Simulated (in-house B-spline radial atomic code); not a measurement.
# Tl²⁺: excited configurations

Wanted: excitation energies of Tl²⁺ as differences of total energies (ΔSCF).

Program: in-house B-spline radial atomic code version 1. Level of theory: scalar-relativistic (spin-free one-electron X2C) LC-wPBE, spin-polarised, spherical density, exact exchange averaged over the configuration, Fermi nucleus, basis-set limit. These are calculated values, not measurements, unless marked.

**1. The system**

- element: thallium (Z = 81)
- charge: +2
- electrons: 79
- configuration: [Xe] 4f14 5d10 6s1
- Hamiltonian: scalar-relativistic (X2C)
- nucleus: Fermi, rms radius 5.476 fm

Outer shells as boxes (Hund's rule):

[Xe] 4f14 5d10 6s1
```
[Xe] core
4f [↑↓][↑↓][↑↓][↑↓][↑↓][↑↓][↑↓]
5d [↑↓][↑↓][↑↓][↑↓][↑↓]
6s [↑ ]
```

Where spins are not typed, each open shell is filled with up spins first.

**2. The reference configuration**

Settings, as recorded:

```ini
Z = 81
electrons = 79.0
configuration = [Xe] 4f14 5d10 6s1
hamiltonian = x2c
method = lc_wpbe
spin_polarised = True
nucleus = fermi
rms_radius = 5.4759
mass_number = 205
atomic_mass = 204.974427318
speed_of_light = 137.035999084
exact_exchange = averaged over the configuration
```

Command:

```
> python run_scf.py task.json out
```

The settings of every run stand in task.json; they run in order.

From the run's result record (rounded, not every field):

```text
{
  "status": "converged",
  "scf [iteration, energy, orbital gradient]": [
    [1, -20247.5380116, 0.783],
    [2, -20248.015396, 0.169],
    [3, -20248.5571517, 0.0231],
    [4, -20248.5627831, 0.00923],
    [5, -20248.5630431, 0.00158],
    [6, -20248.563059, 0.00133],
    [7, -20248.5630925, 0.000138],
    [8, -20248.5630927, 2.14e-05],
    [9, -20248.5630927, 2.77e-06],
    [10, -20248.5630927, 4.2e-07]
  ],
  "energy [hartree]": {"total": -20248.5630927, "kinetic": 23471.9107071, "nuclear": -51140.8303308, "coulomb": 7806.26901365, "exact_exchange": -17.3782068869, "xc": -368.534275805},
  "orbitals [hartree, bohr; first row names the columns]": [
    ["name", "occ", "eps", "<r>", "<r^2>", "<1/r>", "r_max"],
    ["1s up", 1.0, -3134.9007, 0.015459, 0.00033854, 111.11, 0.0090278],
    ["1s down", 1.0, -3134.8995, 0.015459, 0.00033855, 111.11, 0.0090278],
    ["2s up", 1.0, -558.76609, 0.067871, 0.0055205, 26.165, 0.057953],
    ["2s down", 1.0, -558.76573, 0.067871, 0.0055205, 26.165, 0.057953],
    ["2p up", 3.0, -483.11911, 0.061683, 0.0046705, 20.958, 0.047631],
    ["2p down", 3.0, -483.11875, 0.061683, 0.0046705, 20.958, 0.047631],
    ["3s up", 1.0, -134.07264, 0.17699, 0.03598, 9.3707, 0.16409],
    ["3s down", 1.0, -134.07213, 0.17699, 0.03598, 9.3707, 0.16409],
    ["3p up", 3.0, -112.1668, 0.17834, 0.036997, 8.0011, 0.16342],
    ["3p down", 3.0, -112.1663, 0.17834, 0.036997, 8.0011, 0.16342],
    ["3d up", 5.0, -88.375905, 0.16239, 0.030875, 7.3831, 0.13334],
    ["3d down", 5.0, -88.375519, 0.16239, 0.030875, 7.3831, 0.13334],
    ["4s up", 1.0, -30.609161, 0.39167, 0.17331, 3.9107, 0.36957],
    ["4s down", 1.0, -30.608388, 0.39166, 0.17331, 3.9107, 0.36957],
    ["4p up", 3.0, -23.380987, 0.4165, 0.19731, 3.3956, 0.38857],
    ["4p down", 3.0, -23.380061, 0.41649, 0.1973, 3.3957, 0.38857],
    ["4d up", 5.0, -14.613631, 0.43996, 0.22359, 3.0141, 0.39602],
    ["4d down", 5.0, -14.61253, 0.43995, 0.22357, 3.0142, 0.39602],
    ["5s up", 1.0, -5.6664555, 0.88017, 0.86893, 1.5859, 0.81025],
    ["5s down", 1.0, -5.6645247, 0.88036, 0.86926, 1.5853, 0.8105],
    ["5p up", 3.0, -3.6838229, 1.0102, 1.154, 1.3259, 0.90501],
    ["5p down", 3.0, -3.6798983, 1.0078, 1.1473, 1.3284, 0.9049],
    ["4f up", 7.0, -5.0469602, 0.46801, 0.26336, 2.6036, 0.3584],
    ["4f down", 7.0, -5.0457362, 0.46798, 0.26332, 2.6037, 0.35839],
    ["5d up", 5.0, -1.3987711, 1.363, 2.1623, 0.96189, 1.1148],
    ["5d down", 5.0, -1.3864652, 1.352, 2.1253, 0.96922, 1.1114],
    ["6s up", 1.0, -1.0724075, 2.2715, 5.7949, 0.56653, 2.0033]
  ],
  "sum_r [bohr^k]": {"-1": 657.01, "1": 41.47977, "2": 43.97027}
}
```

It took 5.1 s on 1 thread, shared host.

**3. Configuration [Xe] 4f14 5d10 7f1**

Changes to the settings of step 2:

```diff
@@ -2,3 +2,3 @@
 electrons = 79.0
-configuration = [Xe] 4f14 5d10 6s1
+configuration = [Xe] 4f14 5d10 7f1
 hamiltonian = x2c
```

Result record:

```text
{
  "status": "converged",
  "scf [iteration, energy, orbital gradient]": [
    [1, -20246.5808019, 0.783],
    [2, -20247.1030156, 0.165],
    [3, -20247.6003619, 0.0217],
    [4, -20247.6049053, 0.0092],
    [5, -20247.605161, 0.00125],
    [6, -20247.6051721, 0.00112],
    [7, -20247.6051945, 3.97e-05],
    [8, -20247.6051947, 8.79e-06],
    [9, -20247.6051947, 1.73e-06],
    [10, -20247.6051947, 3.21e-07]
  ],
  "energy [hartree]": {"total": -20247.6051947, "kinetic": 23470.5506572, "nuclear": -51113.0917406, "coulomb": 7780.55333015, "exact_exchange": -17.2275260763, "xc": -368.389915406},
  "orbitals [hartree, bohr; first row names the columns]": [
    ["name", "occ", "eps", "<r>"],
    ["1s up", 1.0, -3135.2346, 0.015459],
    ["1s down", 1.0, -3135.2346, 0.015459],
    ["2s up", 1.0, -559.09467, 0.067871],
    ["2s down", 1.0, -559.09469, 0.067871],
    ["2p up", 3.0, -483.44777, 0.061682],
    ["2p down", 3.0, -483.44778, 0.061682],
    ["3s up", 1.0, -134.40067, 0.17699],
    ["3s down", 1.0, -134.40065, 0.17699],
    ["3p up", 3.0, -112.49483, 0.17834],
    ["3p down", 3.0, -112.49481, 0.17834],
    ["3d up", 5.0, -88.703771, 0.16239],
    ["3d down", 5.0, -88.703767, 0.16239],
    ["4s up", 1.0, -30.936876, 0.39166],
    ["4s down", 1.0, -30.93687, 0.39166],
    ["4p up", 3.0, -23.708496, 0.41649],
    ["4p down", 3.0, -23.708493, 0.41649],
    ["4d up", 5.0, -14.940811, 0.43994],
    ["4d down", 5.0, -14.940813, 0.43994],
    ["5s up", 1.0, -5.9913927, 0.88041],
    ["5s down", 1.0, -5.9913996, 0.88038],
    ["5p up", 3.0, -4.0070669, 1.0075],
    ["5p down", 3.0, -4.0069577, 1.0074],
    ["4f up", 7.0, -5.3738745, 0.46795],
    ["4f down", 7.0, -5.3738759, 0.46795],
    ["5d up", 5.0, -1.7093139, 1.3382],
    ["5d down", 5.0, -1.7085172, 1.3375],
    ["7f up", 1.0, -0.13591807, 14.741]
  ],
  "sum_r [bohr^k]": {"-1": 656.6651, "1": 53.74245, "2": 287.7708},
  "energy_minus_base [hartree]": 0.957898035
}
```

Wall time 5.1 s (1 thread, shared host).

energy_minus_base is the energy less that of the reference run.

**4. [Xe] 4f13 5d10 6s2**

Changes to the settings of step 3:

```diff
@@ -2,3 +2,3 @@
 electrons = 79.0
-configuration = [Xe] 4f14 5d10 7f1
+configuration = [Xe] 4f13 5d10 6s2
 hamiltonian = x2c
```

Result record:

```text
{
  "status": "converged",
  "scf [iteration, energy, orbital gradient]": [
    [1, -20243.6291672, 0.783],
    [2, -20244.3486771, 0.0475],
    [3, -20244.3623236, 0.021],
    [4, -20244.3639008, 0.00954],
    [5, -20244.3642442, 0.000874],
    [6, -20244.3642615, 0.000272],
    [7, -20244.3642631, 5.17e-05],
    [8, -20244.3642631, 3.09e-06],
    [9, -20244.3642632, 1.71e-06],
    [10, -20244.3642632, 3.08e-07]
  ],
  "energy [hartree]": {"total": -20244.3642631, "kinetic": 23469.4236898, "nuclear": -51088.9017211, "coulomb": 7759.71492429, "exact_exchange": -17.1267393955, "xc": -367.474416751},
  "orbitals [hartree, bohr; first row names the columns]": [
    ["name", "occ", "eps", "<r>"],
    ["1s up", 1.0, -3135.5619, 0.015459],
    ["1s down", 1.0, -3135.5618, 0.015459],
    ["2s up", 1.0, -559.48729, 0.067875],
    ["2s down", 1.0, -559.48623, 0.067874],
    ["2p up", 3.0, -483.83308, 0.061687],
    ["2p down", 3.0, -483.83224, 0.061687],
    ["3s up", 1.0, -134.88735, 0.17701],
    ["3s down", 1.0, -134.8566, 0.17699],
    ["3p up", 3.0, -112.98018, 0.17836],
    ["3p down", 3.0, -112.94883, 0.17833],
    ["3d up", 5.0, -89.180852, 0.16242],
    ["3d down", 5.0, -89.156856, 0.16239],
    ["4s up", 1.0, -31.328281, 0.39073],
    ["4s down", 1.0, -31.277993, 0.39079],
    ["4p up", 3.0, -24.075115, 0.41507],
    ["4p down", 3.0, -24.026927, 0.41517],
    ["4d up", 5.0, -15.285102, 0.43733],
    ["4d down", 5.0, -15.237378, 0.43752],
    ["5s up", 1.0, -5.9948578, 0.86763],
    ["5s down", 1.0, -5.9794243, 0.86868],
    ["5p up", 3.0, -3.9560541, 0.98901],
    ["5p down", 3.0, -3.9456362, 0.99037],
    ["4f up", 7.0, -5.7081068, 0.45967],
    ["4f down", 6.0, -5.6592905, 0.46037],
    ["5d up", 5.0, -1.5736406, 1.2962],
    ["5d down", 5.0, -1.5686664, 1.2988],
    ["6s up", 1.0, -1.1241047, 2.1994],
    ["6s down", 1.0, -1.1226097, 2.2019]
  ],
  "sum_r [bohr^k]": {"-1": 656.3734, "1": 42.26219, "2": 46.35418},
  "energy_minus_base [hartree]": 4.1988296
}
```

Run time: 5 s. Hardware: 1 thread, shared host.

**5. Configuration [Kr] 4d10 4f14 5s2 5p5 5d10 5f1 6s1**

Changes to the settings of step 4:

```diff
@@ -2,3 +2,3 @@
 electrons = 79.0
-configuration = [Xe] 4f13 5d10 6s2
+configuration = [Kr] 4d10 4f14 5s2 5p5 5d10 5f1 6s1
 hamiltonian = x2c
```

Result record:

```text
{
  "status": "converged",
  "scf [iteration, energy, orbital gradient]": [
    [1, -20244.0994839, 0.782],
    [2, -20244.873411, 0.13],
    [3, -20245.0845669, 0.019],
    [4, -20245.0893531, 0.00917],
    [5, -20245.0904343, 0.00239],
    [6, -20245.0905027, 0.000868],
    [7, -20245.090515, 0.000377],
    [8, -20245.090517, 9.79e-05],
    [9, -20245.0905173, 5.74e-06],
    [10, -20245.0905173, 4.36e-07]
  ],
  "energy [hartree]": {"total": -20245.0905173, "kinetic": 23467.9802338, "nuclear": -51098.4337339, "coulomb": 7770.31697483, "exact_exchange": -16.9691361187, "xc": -367.984855896},
  "orbitals [hartree, bohr; first row names the columns]": [
    ["name", "occ", "eps", "<r>"],
    ["1s up", 1.0, -3135.4232, 0.015459],
    ["1s down", 1.0, -3135.4162, 0.015459],
    ["2s up", 1.0, -559.25799, 0.06787],
    ["2s down", 1.0, -559.2544, 0.06787],
    ["2p up", 3.0, -483.61416, 0.061681],
    ["2p down", 3.0, -483.60874, 0.061682],
    ["3s up", 1.0, -134.55409, 0.17699],
    ["3s down", 1.0, -134.54988, 0.17699],
    ["3p up", 3.0, -112.64879, 0.17833],
    ["3p down", 3.0, -112.644, 0.17833],
    ["3d up", 5.0, -88.857381, 0.16239],
    ["3d down", 5.0, -88.852672, 0.16238],
    ["4s up", 1.0, -31.087331, 0.39164],
    ["4s down", 1.0, -31.079903, 0.39163],
    ["4p up", 3.0, -23.858671, 0.41646],
    ["4p down", 3.0, -23.851007, 0.41643],
    ["4d up", 5.0, -15.090453, 0.43987],
    ["4d down", 5.0, -15.081288, 0.43969],
    ["4f up", 7.0, -5.5216338, 0.46737],
    ["4f down", 7.0, -5.5095714, 0.46676],
    ["5s up", 1.0, -6.1109633, 0.8755],
    ["5s down", 1.0, -6.0586645, 0.87536],
    ["5p up", 3.0, -4.1063691, 0.99901],
    ["5p down", 2.0, -4.0630001, 0.99817],
    ["5d up", 5.0, -1.7593101, 1.3033],
    ["5d down", 5.0, -1.7127781, 1.3019],
    ["5f up", 1.0, -0.30803891, 5.0727],
    ["6s up", 1.0, -1.2894731, 2.1374]
  ],
  "sum_r [bohr^k]": {"-1": 656.4878, "1": 44.7837, "2": 69.66442},
  "energy_minus_base [hartree]": 3.47257548
}
```

Wall time 5.4 s (1 thread, shared host).

Radial density 4πr²n(r) and radial functions P(r) = rR(r):

| r (bohr) | 4πr²n | 5p down | 5f up |
| --- | --- | --- | --- |
| 0.00210 | 45.32 | 0.0119 | 0.0000 |
| 0.00338 | 71.65 | 0.0242 | 0.0000 |
| 0.00544 | 100.6 | 0.0489 | 0.0000 |
| 0.00876 | 117.6 | 0.0959 | 0.0000 |
| 0.0141 | 109.3 | 0.1745 | 0.0000 |
| 0.0227 | 100.0 | 0.2748 | 0.0002 |
| 0.0365 | 134.8 | 0.3204 | 0.0008 |
| 0.0588 | 147.2 | 0.1451 | 0.0034 |
| 0.0946 | 119.4 | -0.2821 | 0.0122 |
| 0.152 | 140.2 | -0.3868 | 0.0331 |
| 0.245 | 80.02 | 0.3469 | 0.0599 |
| 0.394 | 92.17 | 0.5134 | 0.0577 |
| 0.635 | 34.88 | -0.7116 | -0.0026 |
| 1.02 | 20.33 | -1.1315 | -0.1002 |
| 1.64 | 6.722 | -0.4315 | -0.2088 |
| 2.65 | 0.9235 | -0.0454 | -0.3392 |
| 4.26 | 0.2258 | -0.0010 | -0.4514 |
| 6.85 | 0.1145 | 0.0000 | -0.3383 |
| 11.0 | 0.005552 | 0.0000 | -0.0745 |
| 17.8 | 4.713e-06 | 0.0000 | -0.0022 |

Clear maxima of the radial density (full grid of the record): 0.0088, 0.046, 0.15, 0.39 bohr.

X-ray form factor of the spherical density:

| sinθ/λ (1/Å) | f (electrons) |
| --- | --- |
| 0 | 79.000 |
| 0.1 | 75.306 |
| 0.2 | 68.553 |
| 0.3 | 60.931 |
| 0.4 | 54.017 |
| 0.6 | 43.413 |
| 0.8 | 35.755 |
| 1 | 29.690 |
| 1.4 | 21.111 |
| 1.8 | 16.529 |
| 2.5 | 12.547 |
| 4 | 6.810 |
| 6 | 4.397 |

**6. [Xe] 4f14 5d9 5f1 6s1**

Changes to the settings of step 5:

```diff
@@ -2,3 +2,3 @@
 electrons = 79.0
-configuration = [Kr] 4d10 4f14 5s2 5p5 5d10 5f1 6s1
+configuration = [Xe] 4f14 5d9 5f1 6s1
 hamiltonian = x2c
```

Result record:

```text
{
  "status": "converged",
  "scf [iteration, energy, orbital gradient]": [
    [1, -20246.3900028, 0.783],
    [2, -20247.0923549, 0.146],
    [3, -20247.4103826, 0.0185],
    [4, -20247.4152452, 0.00917],
    [5, -20247.4162188, 0.00235],
    [6, -20247.416279, 0.00101],
    [7, -20247.4162956, 0.000407],
    [8, -20247.4162978, 8.05e-05],
    [9, -20247.416298, 5.19e-06],
    [10, -20247.416298, 3.59e-07]
  ],
  "energy [hartree]": {"total": -20247.416298, "kinetic": 23470.9543198, "nuclear": -51110.9471498, "coulomb": 7777.73974171, "exact_exchange": -17.0096664009, "xc": -368.153543378},
  "orbitals [hartree, bohr; first row names the columns]": [
    ["name", "occ", "eps", "<r>"],
    ["1s up", 1.0, -3135.2727, 0.015459],
    ["1s down", 1.0, -3135.2713, 0.015459],
    ["2s up", 1.0, -559.14337, 0.067871],
    ["2s down", 1.0, -559.13922, 0.067871],
    ["2p up", 3.0, -483.49606, 0.061683],
    ["2p down", 3.0, -483.49266, 0.061682],
    ["3s up", 1.0, -134.44486, 0.17699],
    ["3s down", 1.0, -134.44288, 0.17699],
    ["3p up", 3.0, -112.53909, 0.17834],
    ["3p down", 3.0, -112.53694, 0.17834],
    ["3d up", 5.0, -88.749531, 0.16239],
    ["3d down", 5.0, -88.746323, 0.16239],
    ["4s up", 1.0, -30.979479, 0.39165],
    ["4s down", 1.0, -30.975207, 0.39166],
    ["4p up", 3.0, -23.750925, 0.41649],
    ["4p down", 3.0, -23.746817, 0.41648],
    ["4d up", 5.0, -14.98365, 0.43994],
    ["4d down", 5.0, -14.978878, 0.43992],
    ["5s up", 1.0, -6.0313434, 0.8783],
    ["5s down", 1.0, -6.0064948, 0.87748],
    ["5p up", 3.0, -4.0402322, 1.0044],
    ["5p down", 3.0, -4.0039121, 1.0004],
    ["4f up", 7.0, -5.4166926, 0.46787],
    ["4f down", 7.0, -5.4104035, 0.46749],
    ["5d up", 5.0, -1.719323, 1.319],
    ["5d down", 4.0, -1.6764315, 1.3112],
    ["5f up", 1.0, -0.30794899, 5.0806],
    ["6s up", 1.0, -1.2823588, 2.1483]
  ],
  "sum_r [bohr^k]": {"-1": 656.6416, "1": 44.65257, "2": 69.3997},
  "energy_minus_base [hartree]": 1.14679471
}
```

Run time: 5.2 s. Hardware: 1 thread, shared host.

**7. Configuration [Xe] 4f14 5d9 6s1 6p1**

Changes to the settings of step 6:

```diff
@@ -2,3 +2,3 @@
 electrons = 79.0
-configuration = [Xe] 4f14 5d9 5f1 6s1
+configuration = [Xe] 4f14 5d9 6s1 6p1
 hamiltonian = x2c
```

Result record:

```text
{
  "status": "converged",
  "scf [iteration, energy, orbital gradient]": [
    [1, -20246.9341296, 0.783],
    [2, -20247.6102009, 0.147],
    [3, -20247.9336539, 0.0184],
    [4, -20247.9371921, 0.00917],
    [5, -20247.9375693, 0.00137],
    [6, -20247.9375879, 0.000964],
    [7, -20247.9375991, 0.000148],
    [8, -20247.9375995, 5.14e-05],
    [9, -20247.9375996, 2.96e-06],
    [10, -20247.9375996, 1.61e-07]
  ],
  "energy [hartree]": {"total": -20247.9375996, "kinetic": 23471.5033569, "nuclear": -51123.0797099, "coulomb": 7788.92473031, "exact_exchange": -17.0388679827, "xc": -368.247108943},
  "orbitals [hartree, bohr; first row names the columns]": [
    ["name", "occ", "eps", "<r>"],
    ["1s up", 1.0, -3135.1233, 0.015459],
    ["1s down", 1.0, -3135.1213, 0.015459],
    ["2s up", 1.0, -558.99732, 0.067871],
    ["2s down", 1.0, -558.99308, 0.067871],
    ["2p up", 3.0, -483.34984, 0.061683],
    ["2p down", 3.0, -483.34609, 0.061683],
    ["3s up", 1.0, -134.30036, 0.17699],
    ["3s down", 1.0, -134.29816, 0.17699],
    ["3p up", 3.0, -112.39459, 0.17834],
    ["3p down", 3.0, -112.39216, 0.17834],
    ["3d up", 5.0, -88.605057, 0.16239],
    ["3d down", 5.0, -88.601616, 0.16239],
    ["4s up", 1.0, -30.83572, 0.39166],
    ["4s down", 1.0, -30.831037, 0.39166],
    ["4p up", 3.0, -23.607257, 0.4165],
    ["4p down", 3.0, -23.602694, 0.41648],
    ["4d up", 5.0, -14.84021, 0.43996],
    ["4d down", 5.0, -14.834881, 0.43993],
    ["5s up", 1.0, -5.8911523, 0.87836],
    ["5s down", 1.0, -5.8649698, 0.87763],
    ["5p up", 3.0, -3.9003523, 1.0048],
    ["5p down", 3.0, -3.863095, 1.0008],
    ["4f up", 7.0, -5.273603, 0.46794],
    ["4f down", 7.0, -5.2666417, 0.46754],
    ["5d up", 5.0, -1.5853102, 1.3319],
    ["5d down", 4.0, -1.5386193, 1.3172],
    ["6s up", 1.0, -1.2058859, 2.2144],
    ["6p up", 1.0, -0.81907827, 2.7218]
  ],
  "sum_r [bohr^k]": {"-1": 656.7911, "1": 42.45212, "2": 48.74597},
  "energy_minus_base [hartree]": 0.625493144
}
```

Run time: 5.1 s. Hardware: 1 thread, shared host.

**8. Configuration [Xe] 4f13 5d10 6s1 7p1**

Changes to the settings of step 7:

```diff
@@ -2,3 +2,3 @@
 electrons = 79.0
-configuration = [Xe] 4f14 5d9 6s1 6p1
+configuration = [Xe] 4f13 5d10 6s1 7p1
 hamiltonian = x2c
```

Result record:

```text
{
  "status": "converged",
  "scf [iteration, energy, orbital gradient]": [
    [1, -20242.8249192, 0.783],
    [2, -20243.5903313, 0.0473],
    [3, -20243.6024356, 0.021],
    [4, -20243.6040399, 0.00958],
    [5, -20243.6044473, 0.000871],
    [6, -20243.6044663, 0.000244],
    [7, -20243.6044678, 7.34e-05],
    [8, -20243.6044679, 4.71e-06],
    [9, -20243.6044679, 2.2e-06],
    [10, -20243.6044679, 3.6e-07]
  ],
  "energy [hartree]": {"total": -20243.6044679, "kinetic": 23468.2997077, "nuclear": -51068.9727263, "coulomb": 7741.39032069, "exact_exchange": -16.9763637734, "xc": -367.34540625},
  "orbitals [hartree, bohr; first row names the columns]": [
    ["name", "occ", "eps", "<r>"],
    ["1s up", 1.0, -3135.8011, 0.015459],
    ["1s down", 1.0, -3135.7995, 0.015459],
    ["2s up", 1.0, -559.72153, 0.067875],
    ["2s down", 1.0, -559.71991, 0.067874],
    ["2p up", 3.0, -484.06734, 0.061687],
    ["2p down", 3.0, -484.0659, 0.061687],
    ["3s up", 1.0, -135.12158, 0.17701],
    ["3s down", 1.0, -135.09007, 0.17699],
    ["3p up", 3.0, -113.21439, 0.17836],
    ["3p down", 3.0, -113.18229, 0.17833],
    ["3d up", 5.0, -89.414817, 0.16242],
    ["3d down", 5.0, -89.390198, 0.16239],
    ["4s up", 1.0, -31.56258, 0.39073],
    ["4s down", 1.0, -31.511114, 0.39078],
    ["4p up", 3.0, -24.309388, 0.41507],
    ["4p down", 3.0, -24.259835, 0.41515],
    ["4d up", 5.0, -15.519305, 0.43733],
    ["4d down", 5.0, -15.469972, 0.43749],
    ["5s up", 1.0, -6.228428, 0.86763],
    ["5s down", 1.0, -6.2097378, 0.86884],
    ["5p up", 3.0, -4.189893, 0.98885],
    ["5p down", 3.0, -4.1739841, 0.98784],
    ["4f up", 7.0, -5.9422831, 0.45966],
    ["4f down", 6.0, -5.891667, 0.46032],
    ["5d up", 5.0, -1.8046197, 1.2871],
    ["5d down", 5.0, -1.7853198, 1.2803],
    ["6s up", 1.0, -1.3214004, 2.1234],
    ["7p up", 1.0, -0.38543416, 5.791]
  ],
  "sum_r [bohr^k]": {"-1": 656.125, "1": 45.62865, "2": 77.25387},
  "energy_minus_base [hartree]": 4.95862487
}
```

It took 5.1 s on 1 thread, shared host.

**9. Energies above the reference**

| net move | configuration | 2|M_S|+1 | energy above the reference (eV) | largest <r> (bohr) |
| --- | --- | --- | --- | --- |
| 5d → 6p | [Xe] 4f14 5d9 6s1 6p1 | 4 | 17.021 | 2.72 |
| 6s → 7f | [Xe] 4f14 5d10 7f1 | 2 | 26.066 | 14.7 |
| 5d → 5f | [Xe] 4f14 5d9 5f1 6s1 | 4 | 31.206 | 5.08 |
| 5p → 5f | [Kr] 4d10 4f14 5s2 5p5 5d10 5f1 6s1 | 4 | 94.494 | 5.07 |
| 4f → 6s | [Xe] 4f13 5d10 6s2 | 2 | 114.26 | 2.20 |
| 4f → 7p | [Xe] 4f13 5d10 6s1 7p1 | 4 | 134.93 | 5.79 |

The energies run from 17.021 eV (5d → 6p) to 134.93 eV (4f → 7p). 3 of them lie more than 60 % above minus the reference's highest level (29.182 eV), in the range where a state can decay by emitting an electron. The reference has 2|M_S|+1 = 2; 4 of the configurations differ from it in spin. These are spherical averages at the typed spins, not spectroscopic levels.
